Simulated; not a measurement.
# Zn3GeO: under pressure

This session takes Zn3GeO and sets out to follow cell and modes under pressure.

Program: an electronic-structure code. Level of theory: DFT PBEsol, scalar-relativistic, plane waves, PAW. These are calculated values, not measurements.

3 further runs of the same task are left out: 2 that didn't finish, 1 set aside as unsound or not needed.

**1. The structure to begin with**

Symmetry: Pm-3m, No. 221, cubic system. Conventional cell: a = 4.156 Å, b = 4.156 Å, c = 4.156 Å, α = 90.00°, β = 90.00°, γ = 90.00°. Zn (site symmetry 4/mmm) is surrounded by 2 O at 2.08 Å. Around Ge (site symmetry m-3m) lie 12 Zn at 2.94 Å. O (site symmetry m-3m) is surrounded by 6 Zn at 2.08 Å.

Structure file:

```cif
data_structure
_symmetry_space_group_name_H-M 'P 1'
_symmetry_Int_Tables_number 1
_cell_length_a 4.1559
_cell_length_b 4.1559
_cell_length_c 4.1559
_cell_angle_alpha 90.000
_cell_angle_beta 90.000
_cell_angle_gamma 90.000
_cell_volume 71.78
loop_
_atom_site_label
_atom_site_type_symbol
_atom_site_fract_x
_atom_site_fract_y
_atom_site_fract_z
_atom_site_occupancy
Zn1 Zn 0.50000 0.50000 0.00000 1
Zn2 Zn 0.00000 0.50000 0.50000 1
Zn3 Zn 0.50000 0.00000 0.50000 1
Ge1 Ge 0.00000 0.00000 0.00000 1
O1 O 0.50000 0.50000 0.50000 1
```

This is a trial structure built by rule; it need not be a known or stable form of this composition.

It is the result of an earlier relaxation at this level (volume 14.36 Å³/atom; gap on the mesh: none (metal)).

The cell was built by a swap of Ca by Zn in Ca3GeO; it need not be the stable form of this composition.

**2. Relaxing at 2 GPa**

What is minimised here is the enthalpy; the energy can go up as the cell is squeezed.

Input file input.yaml:

```yaml
crystal:
  lattice:
    - [4.1558786447, 0.0, 0.0]
    - [0.0, 4.1558786447, 0.0]
    - [0.0, 0.0, 4.1558786447]
  atoms:
    - { symbol: Zn, position: [0.5, 0.5, 0.0] }
    - { symbol: Zn, position: [0.0, 0.5, 0.5] }
    - { symbol: Zn, position: [0.5, 0.0, 0.5] }
    - { symbol: Ge, position: [0.0, 0.0, 0.0] }
    - { symbol: O, position: [0.5, 0.5, 0.5] }
basis:
  ecutwfc: 420
kpoints:
  mp_grid: { grid: [8, 8, 8] }
hamiltonian:
  xc: pbesol
scf:
  occupations: { method: fermi_dirac, width: 0.15 }
output:
  forces: true
  stress: true
  eigenvalues: true
relax:
  adjacent_minimum: "off"
  f_tol: 0.001
  max_steps: 60
  cell: { stress_tol: 0.02, p_target: 2.0 }
```

Command:

```console
$ dft run input.yaml --threads 1 --pin off --max-ram 3072MiB --backend cpu --events-out ev --progress --plain --runs-dir out
```

The program printed:

```text
Warning: RAYON_NUM_THREADS=1 ignored (pool sized by the plan → 1); use --threads N
band count auto-derived: 35 (N_el = 56.0; filled up to band 28; 34 by the electrons, moments and atoms)
Engine: dft, aarch64-unknown-linux-gnu
Pseudopotentials: kind: paw
Pseudopotential: Zn, paw, valence charge 12, recommended cutoff 420 eV (normal), Zn.paw
Pseudopotential: Ge, paw, valence charge 14, recommended cutoff 420 eV (normal), Ge.paw
Pseudopotential: O, paw, valence charge 6, recommended cutoff 420 eV (normal), O.paw
Functional definition: PBEsol
  exchange = pbesol_x
  correlation = pbesol_c
Crystal: 5 atoms, lattice volume = 71.778 Å³
Basis set: ecut = 420 eV, 1365 PW (Γ), exchange–correlation on 60×60×60 points (8 copies of the dense FFT grid, shifted against one another)
Bands: 35, of which v1, the nominal top of the filled ones, is band 28 counted from 1 (27 counted from 0)
Symmetry: 48 space group operations
Space group: Pm-3m (ITA 221), of the structure as read, at distance tolerance 4.2e-5 Å
k-points: 35 of 512
Non-local potential: Zn, projectors of the file, l = 0: 2, l = 1: 2, l = 2: 3, l = 3: 1
Non-local potential: Ge, projectors of the file, l = 0: 2, l = 1: 2, l = 2: 3, l = 3: 1
Non-local potential: O, projectors of the file, l = 0: 2, l = 1: 2, l = 2: 1
PAW form: soft (Blöchl's): semilocal exchange-correlation on the pseudo side does not see the compensation charge
PAW frozen core: Zn, regenerated for the run's functional, and the local potential with it (the file was generated under x = pbe(κ = 0.804, μ = 0.2195149727645171), c = pbe(β = 0.06672455060314922))
PAW frozen core: Ge, regenerated for the run's functional, and the local potential with it (the file was generated under x = pbe(κ = 0.804, μ = 0.2195149727645171), c = pbe(β = 0.06672455060314922))
PAW frozen core: O, regenerated for the run's functional, and the local potential with it (the file was generated under x = pbe(κ = 0.804, μ = 0.2195149727645171), c = pbe(β = 0.06672455060314922))
PAW one-centre angular grid: Zn, 590 points (default); XC on 64 Gauss nodes
PAW one-centre angular grid: Ge, 590 points (default); XC on 64 Gauss nodes
PAW one-centre angular grid: O, 110 points (default); XC on 64 Gauss nodes
Initial density: superposition of atomic densities (neutral atoms: chi_scale 0, normalization atom), corrected by the library's trained network
Initial wavefunctions: pseudopotential atomic-orbital guess
Functional: x = pbesol(κ = 0.804, μ = 0.12345679012345678), c = pbesol(β = 0.046)
SCF iter   1: F=—  HF=-14655.100638 eV  |F-HF|=—  |Δ(HF+E_count)|=         —  Δρ=7.69e-3  dr2=4.08e-2  ethr=1.77e-3  ⟨swp⟩=6.5  Hψ=5466  notcnv=0
preconditioner: auto → Kerker (q_TF=auto, 2.618 Å⁻¹)  [metal: Δε(μ)=0.030 eV  Ē_g=14.364 eV  σ=0.150 eV  W_gap=0.05  n_scr=18 (ndim 8)  ℏωp=32.8 eV  f_vac=0.000  D(μ)=1.60/eV (n_scr^D=6)]
SCF iter   2: F=—  HF=-14655.092702 eV  |F-HF|=—  |Δ(HF+E_count)|=   7.94e-3  Δρ=3.07e-3  dr2=7.87e-3  ethr=7.29e-5  ⟨swp⟩=2.6  Hψ=2360  notcnv=0
SCF iter   3: F=—  HF=-14655.091348 eV  |F-HF|=—  |Δ(HF+E_count)|=   1.35e-3  Δρ=1.33e-3  dr2=1.90e-3  ethr=1.41e-5  ⟨swp⟩=2.0  Hψ=1838  notcnv=0
SCF iter   4: F=—  HF=-14655.090893 eV  |F-HF|=—  |Δ(HF+E_count)|=   4.55e-4  Δρ=6.05e-4  dr2=3.09e-4  ethr=3.39e-6  ⟨swp⟩=2.0  Hψ=1766  notcnv=0
SCF iter   5: F=—  HF=-14655.090815 eV  |F-HF|=—  |Δ(HF+E_count)|=   7.77e-5  Δρ=1.49e-4  dr2=1.75e-5  ethr=5.53e-7  ⟨swp⟩=2.7  Hψ=1987  notcnv=0
SCF iter   6: F=—  HF=-14655.090780 eV  |F-HF|=—  |Δ(HF+E_count)|=   3.52e-5  Δρ=5.22e-5  dr2=1.85e-6  ethr=3.12e-8  ⟨swp⟩=2.0  Hψ=2125  notcnv=0
SCF iter   7: F=—  HF=-14655.090779 eV  |F-HF|=—  |Δ(HF+E_count)|=   9.65e-7  Δρ=2.30e-5  dr2=3.52e-7  ethr=3.31e-9  ⟨swp⟩=2.0  Hψ=2211  notcnv=0
SCF iter   8: F=-14655.090779 eV  HF=-14655.090779 eV  |F-HF|=4.04e-8  |Δ(HF+E_count)|=   8.25e-8  Δρ=8.36e-6  dr2=3.09e-8  ethr=1.79e-10  ⟨swp⟩=5.4  Hψ=5076  notcnv=0
SCF 1 converged in 8 iterations: F = -14655.090779 eV  dr2 = 3.09e-8
relax step   1: F+E_penalty+E_count = -14655.09077918 eV  Δ(F+E_penalty+E_count) = +0.000e0 eV  max|allowed force component| = 2.914e-29 eV/Å  Δτ_max = 0.0000 Å  P = +0.007 GPa  Ω = 71.778 Å³  (8 SCF iters, dr2 threshold 1.00e-7 eV, accepted)
Crystal: 5 atoms, lattice volume = 70.749 Å³
Basis set: ecut = 420 eV, 1357 PW (Γ), exchange–correlation on 60×60×60 points (8 copies of the dense FFT grid, shifted against one another)
Initial density: handed on by an earlier stage of this run
Initial wavefunctions: those handed on with the density
iter 1 solved again at ethr=3.09e-6 eV; its pass at ethr=3.10e-3 eV (dr2=1.73e-3 eV) is discarded
SCF iter   1: F=—  HF=-14655.088719 eV  |F-HF|=—  |Δ(HF+E_count)|=         —  Δρ=8.64e-4  dr2=1.69e-3  ethr=3.09e-6  ⟨swp⟩=1.9  Hψ=5687  notcnv=0
preconditioner: auto → Kerker (q_TF=auto, 2.624 Å⁻¹)  [metal: Δε(μ)=0.044 eV  Ē_g=14.508 eV  σ=0.150 eV  W_gap=0.07  n_scr=18 (ndim 8)  ℏωp=33.0 eV  f_vac=0.000  D(μ)=1.55/eV (n_scr^D=6)]
SCF iter   2: F=—  HF=-14655.088460 eV  |F-HF|=—  |Δ(HF+E_count)|=   2.59e-4  Δρ=5.89e-4  dr2=6.49e-4  ethr=3.01e-6  ⟨swp⟩=1.1  Hψ=1230  notcnv=0
SCF iter   3: F=—  HF=-14655.088284 eV  |F-HF|=—  |Δ(HF+E_count)|=   1.76e-4  Δρ=4.10e-4  dr2=1.72e-4  ethr=1.16e-6  ⟨swp⟩=2.1  Hψ=2052  notcnv=0
SCF iter   4: F=—  HF=-14655.088217 eV  |F-HF|=—  |Δ(HF+E_count)|=   6.73e-5  Δρ=1.02e-4  dr2=5.73e-6  ethr=3.08e-7  ⟨swp⟩=2.4  Hψ=2049  notcnv=0
SCF iter   5: F=—  HF=-14655.088219 eV  |F-HF|=—  |Δ(HF+E_count)|=   1.52e-6  Δρ=6.55e-5  dr2=1.98e-6  ethr=1.02e-8  ⟨swp⟩=2.0  Hψ=2207  notcnv=0
SCF iter   6: F=-14655.088217 eV  HF=-14655.088217 eV  |F-HF|=2.75e-7  |Δ(HF+E_count)|=   1.42e-6  Δρ=2.13e-5  dr2=3.51e-7  ethr=8.93e-10  ⟨swp⟩=3.3  Hψ=5522  notcnv=0
SCF 2 converged in 6 iterations: F = -14655.088217 eV  dr2 = 3.51e-7
relax step   2: F+E_penalty+E_count = -14655.08821688 eV  Δ(F+E_penalty+E_count) = +2.562e-3 eV  max|allowed force component| = 1.261e-29 eV/Å  Δτ_max = 0.0000 Å  P = +1.446 GPa  Ω = 70.749 Å³  energy of the carried Pulay correction = +2.037e-3 eV  (6 SCF iters, dr2 threshold 5.00e-7 eV, accepted)
Crystal: 5 atoms, lattice volume = 70.362 Å³
iter 1 solved again at ethr=4.49e-7 eV; its pass at ethr=3.10e-3 eV (dr2=2.52e-4 eV) is discarded
SCF iter   1: F=—  HF=-14655.084900 eV  |F-HF|=—  |Δ(HF+E_count)|=         —  Δρ=3.31e-4  dr2=2.46e-4  ethr=4.49e-7  ⟨swp⟩=2.0  Hψ=5496  notcnv=0
preconditioner: auto → Kerker (q_TF=auto, 2.626 Å⁻¹)  [metal: Δε(μ)=0.045 eV  Ē_g=14.542 eV  σ=0.150 eV  W_gap=0.08  n_scr=18 (ndim 8)  ℏωp=33.1 eV  f_vac=0.000  D(μ)=1.55/eV (n_scr^D=6)]
SCF iter   2: F=—  HF=-14655.084837 eV  |F-HF|=—  |Δ(HF+E_count)|=   6.31e-5  Δρ=2.28e-4  dr2=9.58e-5  ethr=4.39e-7  ⟨swp⟩=1.1  Hψ=1230  notcnv=0
SCF iter   3: F=—  HF=-14655.084811 eV  |F-HF|=—  |Δ(HF+E_count)|=   2.62e-5  Δρ=1.59e-4  dr2=2.61e-5  ethr=1.71e-7  ⟨swp⟩=2.0  Hψ=2039  notcnv=0
SCF iter   4: F=—  HF=-14655.084805 eV  |F-HF|=—  |Δ(HF+E_count)|=   6.14e-6  Δρ=3.86e-5  dr2=8.27e-7  ethr=4.65e-8  ⟨swp⟩=2.1  Hψ=2170  notcnv=0
SCF iter   5: F=-14655.084805 eV  HF=-14655.084805 eV  |F-HF|=3.77e-7  |Δ(HF+E_count)|=   1.91e-7  Δρ=1.87e-5  dr2=1.72e-7  ethr=8.93e-10  ⟨swp⟩=5.7  Hψ=5492  notcnv=0
SCF 3 converged in 5 iterations: F = -14655.084805 eV  dr2 = 1.72e-7
relax step   3: F+E_penalty+E_count = -14655.08480483 eV  Δ(F+E_penalty+E_count) = +3.412e-3 eV  max|allowed force component| = 5.206e-30 eV/Å  Δτ_max = 0.0000 Å  P = +2.018 GPa  Ω = 70.362 Å³  energy of the carried Pulay correction = +2.813e-3 eV  (5 SCF iters, dr2 threshold 5.00e-7 eV, accepted)
Initial wavefunctions: pseudopotential atomic-orbital guess (no wavefunctions were taken with the density)
iter 1 solved again at ethr=6.99e-8 eV; its pass at ethr=3.10e-3 eV (dr2=3.91e-5 eV) is discarded
SCF iter   1: F=—  HF=-14655.082134 eV  |F-HF|=—  |Δ(HF+E_count)|=         —  Δρ=1.04e-4  dr2=1.53e-6  ethr=6.99e-8  ⟨swp⟩=2.7  Hψ=8097  notcnv=0
preconditioner: auto → Kerker (q_TF=auto, 2.626 Å⁻¹)  [metal: Δε(μ)=0.039 eV  Ē_g=14.544 eV  σ=0.150 eV  W_gap=0.07  n_scr=18 (ndim 8)  ℏωp=33.1 eV  f_vac=0.000  D(μ)=1.55/eV (n_scr^D=6)]
SCF iter   2: F=—  HF=-14655.082107 eV  |F-HF|=—  |Δ(HF+E_count)|=   2.63e-5  Δρ=7.12e-5  dr2=1.35e-6  ethr=2.74e-9  ⟨swp⟩=2.0  Hψ=2198  notcnv=0
SCF iter   3: F=—  HF=-14655.082108 eV  |F-HF|=—  |Δ(HF+E_count)|=   1.65e-7  Δρ=1.99e-5  dr2=8.29e-8  ethr=2.42e-9  ⟨swp⟩=2.0  Hψ=1801  notcnv=0
SCF iter   4: F=—  HF=-14655.082107 eV  |F-HF|=—  |Δ(HF+E_count)|=   1.03e-7  Δρ=4.59e-6  dr2=1.87e-8  ethr=1.48e-10  ⟨swp⟩=2.0  Hψ=2039  notcnv=0
SCF iter   5: F=—  HF=-14655.082107 eV  |F-HF|=—  |Δ(HF+E_count)|=   2.07e-9  Δρ=3.25e-6  dr2=3.57e-9  ethr=3.34e-11  ⟨swp⟩=2.0  Hψ=2198  notcnv=0
SCF iter   6: F=—  HF=-14655.082107 eV  |F-HF|=—  |Δ(HF+E_count)|=   2.29e-9  Δρ=9.02e-7  dr2=6.03e-10  ethr=6.38e-12  ⟨swp⟩=2.0  Hψ=1890  notcnv=0
SCF iter   7: F=—  HF=-14655.082107 eV  |F-HF|=—  |Δ(HF+E_count)|=  3.09e-11  Δρ=3.57e-7  dr2=8.52e-11  ethr=1.08e-12  ⟨swp⟩=2.0  Hψ=2205  notcnv=0
SCF iter   8: F=—  HF=-14655.082107 eV  |F-HF|=—  |Δ(HF+E_count)|=  5.82e-11  Δρ=1.81e-7  dr2=3.37e-11  ethr=1.00e-12  ⟨swp⟩=2.0  Hψ=1400  notcnv=0
SCF iter   9: F=-14655.082107 eV  HF=-14655.082107 eV  |F-HF|=3.64e-12  |Δ(HF+E_count)|=  1.82e-12  Δρ=2.74e-8  dr2=7.57e-13  ethr=1.00e-12  ⟨swp⟩=4.3  Hψ=5590  notcnv=0
SCF 4 converged in 9 iterations: F = -14655.082107 eV  dr2 = 7.57e-13
relax step   4: F+E_penalty+E_count = -14655.08210744 eV  Δ(F+E_penalty+E_count) = +2.697e-3 eV  max|allowed force component| = 4.128e-30 eV/Å  Δτ_max = 0.0000 Å  P = +1.978 GPa  Ω = 70.362 Å³  stress off target by 2.18e-2 GPa  SCF on the basis re-selected at this cell (its energy is not comparable with the rows above)  (9 SCF iters)
basis re-selected at this cell: Δ(F+E_penalty+E_count) = +2.697e-3 eV, ΔP = -0.040 GPa vs the last step (what re-selecting the basis moved, of the pressure what is left beyond the Pulay correction that the steps carried, after the strain that the cell walked since its last selection, with what the two solves' SCF thresholds leave and, on support functions, any second-order correction that the steps lacked; it is no measure of the basis error at this ecutwfc). This SCF's stress stands 2.18e-2 GPa from its target on what of the cell is left free (relax.cell.stress_tol is 2.00e-2 GPa) and its largest allowed force component is 4.13e-30 eV/Å (relax.f_tol is 1.00e-3 eV/Å): not within both, so this SCF does not close the relaxation
Crystal: 5 atoms, lattice volume = 70.347 Å³
iter 1 solved again at ethr=6.43e-10 eV; its pass at ethr=3.10e-3 eV (dr2=3.60e-7 eV) is discarded
SCF iter   1: F=—  HF=-14655.081981 eV  |F-HF|=—  |Δ(HF+E_count)|=         —  Δρ=1.27e-5  dr2=3.52e-7  ethr=6.43e-10  ⟨swp⟩=2.0  Hψ=5473  notcnv=0
preconditioner: auto → Kerker (q_TF=auto, 2.627 Å⁻¹)  [metal: Δε(μ)=0.040 eV  Ē_g=14.545 eV  σ=0.150 eV  W_gap=0.07  n_scr=18 (ndim 8)  ℏωp=33.1 eV  f_vac=0.000  D(μ)=1.55/eV (n_scr^D=6)]
SCF iter   2: F=—  HF=-14655.081955 eV  |F-HF|=—  |Δ(HF+E_count)|=   2.58e-5  Δρ=8.67e-6  dr2=1.34e-7  ethr=6.29e-10  ⟨swp⟩=2.0  Hψ=1878  notcnv=0
SCF iter   3: F=—  HF=-14655.081955 eV  |F-HF|=—  |Δ(HF+E_count)|=   3.54e-8  Δρ=6.62e-6  dr2=4.52e-8  ethr=2.39e-10  ⟨swp⟩=2.0  Hψ=2039  notcnv=0
SCF iter   4: F=—  HF=-14655.081955 eV  |F-HF|=—  |Δ(HF+E_count)|=   1.06e-8  Δρ=1.42e-6  dr2=1.19e-9  ethr=8.08e-11  ⟨swp⟩=2.6  Hψ=2129  notcnv=0
SCF iter   5: F=-14655.081955 eV  HF=-14655.081955 eV  |F-HF|=5.71e-10  |Δ(HF+E_count)|=  2.69e-10  Δρ=8.44e-7  dr2=3.37e-10  ethr=2.12e-12  ⟨swp⟩=4.3  Hψ=4355  notcnv=0
SCF 5 converged in 5 iterations: F = -14655.081955 eV  dr2 = 3.37e-10
relax step   5: F+E_penalty+E_count = -14655.08195478 eV  Δ(F+E_penalty+E_count) = +1.527e-4 eV  max|allowed force component| = 4.055e-29 eV/Å  Δτ_max = 0.0000 Å  P = +2.000 GPa  Ω = 70.347 Å³  energy of the carried Pulay correction = +2.993e-5 eV  (5 SCF iters, dr2 threshold 1.19e-9 eV, accepted)
iter 1 solved again at ethr=6.82e-8 eV; its pass at ethr=3.10e-3 eV (dr2=3.82e-5 eV) is discarded
SCF iter   1: F=—  HF=-14655.081979 eV  |F-HF|=—  |Δ(HF+E_count)|=         —  Δρ=9.51e-7  dr2=3.77e-10  ethr=6.82e-8  ⟨swp⟩=2.7  Hψ=8077  notcnv=0
eigensolver tolerance schedule: the retry pair's looser diagonalisation over-reported the residual by 101149.88 of it (diagonalisation noise at an unbounded share of the residual, at the tolerance the schedule requests for it); recorded, not acted on — ethr = c·dr2/N_el stays at c = 1.0e-1
SCF iter   2: F=—  HF=-14655.081955 eV  |F-HF|=—  |Δ(HF+E_count)|=   2.47e-5  Δρ=7.30e-7  dr2=2.12e-10  ethr=1.00e-12  ⟨swp⟩=3.5  Hψ=3489  notcnv=0
SCF iter   3: F=—  HF=-14655.081955 eV  |F-HF|=—  |Δ(HF+E_count)|=  5.46e-12  Δρ=4.72e-7  dr2=9.83e-11  ethr=1.00e-12  ⟨swp⟩=1.0  Hψ=1225  notcnv=0
SCF iter   4: F=—  HF=-14655.081955 eV  |F-HF|=—  |Δ(HF+E_count)|=  1.09e-11  Δρ=2.11e-7  dr2=2.69e-11  ethr=1.00e-12  ⟨swp⟩=1.0  Hψ=1225  notcnv=0
SCF iter   5: F=-14655.081955 eV  HF=-14655.081955 eV  |F-HF|=0.00e0  |Δ(HF+E_count)|=  1.46e-11  Δρ=7.93e-8  dr2=3.89e-12  ethr=1.00e-12  ⟨swp⟩=4.6  Hψ=5720  notcnv=0
SCF 6 converged in 5 iterations: F = -14655.081955 eV  dr2 = 3.89e-12
relax step   6: F+E_penalty+E_count = -14655.08195478 eV  Δ(F+E_penalty+E_count) = -3.420e-10 eV  max|allowed force component| = 5.059e-29 eV/Å  Δτ_max = 0.0000 Å  P = +2.000 GPa  Ω = 70.347 Å³  stress off target by 3.37e-4 GPa  SCF on the basis re-selected at this cell (its energy is not comparable with the rows above)  (5 SCF iters)
basis re-selected at this cell: Δ(F+E_penalty+E_count) = -3.420e-10 eV, ΔP = -0.000 GPa vs the last step (what re-selecting the basis moved, of the pressure what is left beyond the Pulay correction that the steps carried, after the strain that the cell walked since its last selection, with what the two solves' SCF thresholds leave and, on support functions, any second-order correction that the steps lacked; it is no measure of the basis error at this ecutwfc). This SCF's stress stands 3.37e-4 GPa from its target on what of the cell is left free (relax.cell.stress_tol is 2.00e-2 GPa) and its largest allowed force component is 5.06e-29 eV/Å (relax.f_tol is 1.00e-3 eV/Å): within both
SCF converged after 5 iterations
Free energy (F): -14655.081955 eV
Harris-Foulkes:  -14655.081955 eV  (|F-HF|=0.00e0)
Internal energy: -14654.967491 eV  (E = F + TS)
E sigma→0 (E₀):  -14655.024723 eV
Entropy (-TS):   -0.114463 eV (-22.893 meV/atom)
Fermi energy:    11.065134 eV
--- Per-component energies (eV) ---
  E_band       = 41.482522
  E_kinetic    = 680.793830
  E_local      = -7102.916071  (includes V_loc(G=0)·N_el)
  E_nonlocal   = 2319.290483
  E_hartree    = 3001.626310
  E_xc         = -553.912164
  E_vxc        = -314.639123  (∫ρ·V_xc dr)
  E_paw        = -7508.185660  (= ΣΔE_a)
  E_vpaw       = -1544.300604  (= ΣTr[D̂ρ^β])
  E_aug_tail   = 0.001317  (compensation charges beyond the density's cutoff)
  E_ewald      = -5495.010825
  E_core_change = 3.345289  (= ΣΔE_core)
  E_smearing   = -0.114463  (= −TS)
  E_closure    = -0.000000  (closes the sum)
  Σ components = -14655.081955   (vs F -14655.081955, Δ=0.00e0)
--- Forces (eV/Å), atoms counted from 1 ---
  atom   1  Zn    -0.00000000    -0.00000000    -0.00000000
  atom   2  Zn     0.00000000    -0.00000000     0.00000000
  atom   3  Zn     0.00000000     0.00000000    -0.00000000
  atom   4  Ge     0.00000000     0.00000000    -0.00000000
  atom   5  O     -0.00000000    -0.00000000    -0.00000000
  max |Σ_I F_I| component: 4.15e-29 eV/Å
--- Stress (GPa, compression-positive) ---
        1.999663       0.000000       0.000000
        0.000000       1.999663       0.000000
        0.000000       0.000000       1.999663
  P = ⅓ Tr σ = 1.9997 GPa (19.997 kbar)
--- Band table (eV; the first three rows and the last of 35) ---
  k-point 0: bands = ["-13.0665", "-13.0665", "-13.0665", "-13.0655", "-13.0655", "-9.5788", "0.5408", "3.0917", "3.0917", "3.0917", "3.2189", "3.2189", "3.6394", "3.6394", "3.6394", "3.7794", "3.7794", "3.9233", "4.0282", "4.0282", "4.0282", "4.3151", "4.3151", "4.3151", "4.6808", "10.4714", "10.4714", "10.4714", "10.8262", "11.0795", "11.0795", "17.9955", "17.9955", "17.9955", "19.7988"]
  k-point 1: bands = ["-13.0667", "-13.0667", "-13.0665", "-13.0654", "-13.0648", "-9.5575", "0.6094", "3.0810", "3.0810", "3.1008", "3.2096", "3.2478", "3.3559", "3.5992", "3.5992", "3.6305", "3.7801", "3.8442", "3.8442", "3.9066", "4.0282", "4.1193", "4.5840", "4.5840", "5.1815", "8.9934", "10.5338", "10.5338", "11.1810", "11.2575", "12.6879", "17.0566", "17.2732", "17.2732", "19.3334"]
  k-point 2: bands = ["-13.0670", "-13.0670", "-13.0664", "-13.0653", "-13.0632", "-9.5053", "0.7694", "2.7191", "3.0501", "3.0501", "3.1244", "3.2047", "3.3255", "3.4642", "3.4642", "3.6078", "3.7280", "3.7280", "3.7811", "3.8594", "3.9695", "4.0283", "4.9527", "4.9527", "5.6626", "7.6787", "10.6939", "10.6939", "11.4869", "12.0152", "14.8347", "15.5712", "16.1240", "16.1240", "18.4439"]
  k-point 34: bands = ["-13.0695", "-13.0695", "-13.0695", "-13.0583", "-13.0583", "-9.1426", "1.5172", "1.5172", "1.5172", "1.9986", "3.4201", "3.4201", "3.4201", "3.5417", "3.5417", "3.5417", "3.7163", "3.7163", "3.9545", "3.9545", "3.9545", "5.3516", "5.9131", "5.9131", "5.9131", "7.0954", "7.0954", "7.0954", "12.7582", "12.7582", "12.7582", "14.9960", "20.5134", "20.5134", "20.5134"]
--- Relaxed structure (4 steps of the walk, 4 accepted, 2 SCFs on fresh bases) ---
  F+E_penalty+E_count = -14655.08195478 eV   max|allowed force component| = 5.059e-29 eV/Å   (the final SCF, on the basis selected at the relaxed cell)
  cell:  # Å, volume = 70.3470 Å³
    - [4.128083061698899, 3.209883240645393e-35, -1.2839532962581572e-34]
    - [3.209883240645393e-35, 4.128083061698899, 8.526252357964325e-36]
    - [1.2839532962581572e-34, 8.526252357964325e-36, 4.128083061698899]
  atoms:
    - { symbol: Zn, position: [0.49999999999999994, 0.49999999999999994, -4.827323405853889e-38] }
    - { symbol: Zn, position: [-4.344591064718873e-37, 0.49999999999999994, 0.49999999999999994] }
    - { symbol: Zn, position: [0.49999999999999994, 4.344591065781721e-37, 0.49999999999999994] }
    - { symbol: Ge, position: [4.827323401343012e-38, -5.3100557465533585e-37, 1.2068308518147778e-38] }
    - { symbol: O, position: [0.49999999999999994, 0.49999999999999994, 0.49999999999999994] }
```

It took 30 s on 1 thread of Arm Neoverse V2, shared host; peak memory 0.39 GiB.

The steps of the relaxation:

```csv
step,E - E(step 1) (eV/cell),largest force component (eV/Å),pressure (GPa),volume (Å³)
1,0.0000,0.0000,0.01,71.78
2,0.0026,0.0000,1.45,70.75
3,0.0060,0.0000,2.02,70.36
4,0.0087,0.0000,1.98,70.36
5,0.0088,0.0000,2.00,70.35
6,0.0088,0.0000,2.00,70.35
```

Step 1 is the start. Steps 4, 6 each repeat the geometry before them on a plane-wave basis chosen anew, so the energy can jump there without any move.

«Before» is this run's own start.

|  | before | after | change |
| --- | --- | --- | --- |
| a (Å) | 4.156 | 4.128 | -0.7 % |
| b (Å) | 4.156 | 4.128 | -0.7 % |
| c (Å) | 4.156 | 4.128 | -0.7 % |
| volume (Å³/atom) | 14.36 | 14.07 | -2.0 % |
| shortest distance (Å) | 2.078 | 2.064 | -0.7 % |
| space group (0.01 Å) | Pm-3m | Pm-3m | same |

The run keeps the 48 symmetry operations of the start, so it could not have lowered the symmetry.

[end of part 1 of 4]
